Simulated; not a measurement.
# C (Diamond): P on a C site

What does a P on a C site cost in C (Diamond), and how do its neighbours move? It is set in a cell of 16 host atoms, in the charges +1, 0.

Computed with an electronic-structure code (DFT PBE, scalar-relativistic, plane waves, PAW, unless a step's input says otherwise).

1 further run of the same task is left out (set aside as unsound or not needed).

## (1) The structure to begin with

Symmetry: Fd-3m, No. 227, cubic system. The conventional cell has a = 3.571 Å, b = 3.571 Å, c = 3.571 Å, α = 90.00°, β = 90.00°, γ = 90.00°. Around C (site symmetry -43m) lie 4 C at 1.55 Å.

As a file:

```xyz
2
Lattice="0.0000 1.7857 1.7857 1.7857 0.0000 1.7857 1.7857 1.7857 0.0000" Properties=species:S:1:pos:R:3 pbc="T T T"
C     0.0000    0.0000    0.0000
C     0.8929    0.8929    0.8929
```

It is the result of an earlier relaxation at this level (volume 5.69 Å³/atom; gap on the mesh: 4.15 eV).

The host's static dielectric tensor, from an earlier linear-response run, has a mean of 5.85.

The perfect supercell (rows 0 -2 2; 0 0 2; -2 0 2 in vectors of this cell) was computed beforehand with the same settings: E(σ→0) = -4012.8483 eV for 16 atoms, gap 4.15 eV on its own mesh.

## (2) The defect cell

The atom at (0.500, 0.500, 0.500) of the supercell is replaced. A small random displacement (spread 0.05 Å) lets the symmetry of the site break. Its neighbours are 4 C at 1.55 Å.

## (3) Relaxing the defect, charge 0

Input file input.yaml:

```yaml
crystal:
  lattice:
    - [0.0, 3.5714737334, -3.5714737334]
    - [3.5714737334, 3.5714737334, 0.0]
    - [3.5714737334, 0.0, -3.5714737334]
  atoms:
    - { symbol: P, position: [0.4845385059, 0.5013954749, 0.5246302398], spin: 0.2 }
    - { symbol: C, position: [0.5, 0.0, 0.5] }
    - { symbol: C, position: [1.0, 0.5, 0.5] }
    - { symbol: C, position: [1.0, 0.0, 0.5] }
    - { symbol: C, position: [0.5, 0.5, 1.0] }
    - { symbol: C, position: [0.5, 0.0, 1.0] }
    - { symbol: C, position: [1.0, 0.5, 1.0] }
    - { symbol: C, position: [1.0, 0.0, 1.0] }
    - { symbol: C, position: [0.3952290565, 0.3655899844, 0.3646278385], spin: 0.2 }
    - { symbol: C, position: [0.3534877397, 0.8913417754, 0.3861861995], spin: 0.2 }
    - { symbol: C, position: [0.8724975793, 0.365330094, 0.3689691674], spin: 0.2 }
    - { symbol: C, position: [0.875, 0.875, 0.375] }
    - { symbol: C, position: [0.3704951208, 0.3727273745, 0.8842514162], spin: 0.2 }
    - { symbol: C, position: [0.375, 0.875, 0.875] }
    - { symbol: C, position: [0.875, 0.375, 0.875] }
    - { symbol: C, position: [0.875, 0.875, 0.875] }
  host:
    lattice:
      - [0.0, 1.7857368667, 1.7857368667]
      - [1.7857368667, 0.0, 1.7857368667]
      - [1.7857368667, 1.7857368667, 0.0]
    atoms:
      - { symbol: C, position: [0.0, 0.0, 0.0] }
      - { symbol: C, position: [0.25, 0.25, 0.25] }
basis:
  ecutwfc: 420
  xc_grid: 2
kpoints:
  mp_grid: { grid: [3, 3, 3], shift: [0.0, 0.0, 0.0] }
hamiltonian:
  xc: pbe
scf:
  occupations: { method: gaussian, width: 0.01 }
output:
  forces: true
  stress: false
  eigenvalues: true
  populations: true
  charged_corrections:
    defect_position: [0.5, 0.5, 0.5]
    epsilon: [[5.8503, 0.0, 0.0], [0.0, 5.8503, 0.0], [0.0, 0.0, 5.8503]]
  write_density: true
  write_potential: true
  elf: true
  volumetric_format: npy
magnetization:
  spin_polarized: true
relax:
  adjacent_minimum: "off"
  f_tol: 0.025
  max_steps: 45
```

The run is started by

```
$ dft run input.yaml --threads 2 --pin off --max-ram 5120MiB --backend cpu --events-out ev --progress --plain --runs-dir out
```

The session goes on with these runs: relaxing the defect, charge +1.

Before running it: what results should come out? Wanted: formation energy, neutral; moment, neutral; nearest atoms after relaxation, one image of each, neutral.

The runs gave:

```
                                                  quantity                         value
                                 formation energy, neutral                       6.82 eV
                                           moment, neutral                       0.19 μB
nearest atoms after relaxation, one image of each, neutral  3 C at 1.65 Å, 1 C at 1.66 Å
                        level (+1/0) above the valence top                       3.21 eV
```

In words: The neutral defect costs 6.82 eV against the elements. The neutral defect changes the cell's moment by 0.19 μB (a fraction, from partly filled bands of the small cell). Among the charges computed the stable one is +1 at the valence top, changing to 0 at 3.21 eV, in a gap of 4.13 eV. The alignment term, up to 0.85 eV here, is marked as doubtful by the program in a cell of this size. Levels are placed in the host's Kohn-Sham gap, which is usually too small at this level and squeezes them. A cell of 16 sites leaves finite-size errors of tenths of an eV, or more where the defect fills or empties host bands. Other minima may exist. Where the defect's electrons or holes spill into a band, band filling in so small a cell adds more. Some runs ended without the moments they were started with.

Wall time of the runs with 16 atoms in the input, where recorded: PBE single point, 0.5 s on 2 threads of Intel Xeon 6975P-C (Granite Rapids); PBE relaxation (2 runs), 29 s to 2 min each on 2 threads of Intel Xeon at 2.5 GHz (Skylake/Cascade Lake). This isn't a like-for-like benchmark. The machines were shared, and the program was a development build.
